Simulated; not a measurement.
Task: vertical spin-state energies of CH6OSeSi, SMILES C[Se][SiH2]O, with the program, Python API. Give the script and its output. Settings (for the species named): B3LYP, 6-31G* basis, multiplicity 1.

```yaml
atoms:
  - { symbol: C, position_ang: [-1.1920, 1.1127, -0.5534] }
  - { symbol: Se, position_ang: [-1.6011, -0.6836, -0.0340] }
  - { symbol: Si, position_ang: [0.5263, -0.9845, 0.6418] }
  - { symbol: O, position_ang: [1.6910, -0.8232, -0.6906] }
  - { symbol: H, position_ang: [-0.4608, 1.1717, -1.3742] }
  - { symbol: H, position_ang: [-0.8989, 1.7619, 0.3102] }
  - { symbol: H, position_ang: [-2.1462, 1.6105, -0.9584] }
  - { symbol: H, position_ang: [0.7376, -2.3110, 1.2336] }
  - { symbol: H, position_ang: [0.9022, 0.0435, 1.7091] }
  - { symbol: H, position_ang: [2.5250, -0.9492, -0.2811] }
```

Script `run_spin.py`:
```python
import dft as az


def main() -> None:
    geometry_ang = [
        ("C", (-1.192, 1.1127, -0.5534)),
        ("Se", (-1.6011, -0.6836, -0.034)),
        ("Si", (0.5263, -0.9845, 0.6418)),
        ("O", (1.691, -0.8232, -0.6906)),
        ("H", (-0.4608, 1.1717, -1.3742)),
        ("H", (-0.8989, 1.7619, 0.3102)),
        ("H", (-2.1462, 1.6105, -0.9584)),
        ("H", (0.7376, -2.311, 1.2336)),
        ("H", (0.9022, 0.0435, 1.7091)),
        ("H", (2.525, -0.9492, -0.2811)),
    ]
    molecule = az.Crystal.molecule()
    for symbol, xyz in geometry_ang:
        molecule = molecule.atom(symbol, xyz)

    base = (
        molecule.calculation()
        .basis(gaussian="6-31G*")
        .functional("B3LYP")
    )
    found = {}
    for unpaired in [0, 2]:
        r = base.spin("collinear", total=unpaired).run(threads=1, backend="cpu").report
        s = unpaired / 2
        found[unpaired] = r["free_energy_ev"]
        print(f"2S+1 = {unpaired + 1}: E = {found[unpaired]:.5f} eV, <S^2> = {abs(r['mean_field']['state']['spin_squared']):.3f} (pure state {s * (s + 1):.2f})")
    lowest = min(found, key=found.get)
    for unpaired, e in found.items():
        print(f"multiplicity {unpaired + 1}: {23.060548 * (e - found[lowest]):.1f} kcal/mol above the lowest")


if __name__ == "__main__":
    main()
```

Running `python run_spin.py` prints:
```text
2S+1 = 1: E = -76403.31470 eV, <S^2> = 0.000 (pure state 0.00)
2S+1 = 3: E = -76398.42768 eV, <S^2> = 2.004 (pure state 2.00)
multiplicity 1: 0.0 kcal/mol above the lowest
multiplicity 3: 112.7 kcal/mol above the lowest
```

In order: multiplicity 1 (+0.00 eV) and multiplicity 3 (+4.89 eV), all at the one geometry.

Total energies depend on the basis set; only differences at equal settings carry meaning. The geometry is a force-field or estimated start, not a minimum of this method, and the basis set is short of its limit. All parts are taken at fixed geometry, without zero-point energy. b3lyp holds the VWN-RPA fit, as in Gaussian; the form of ORCA and Turbomole is b3lyp5. Hardware and time: 18 s on 1 thread of Arm Neoverse V2, with other jobs on the host, peak memory 0.35 GiB.
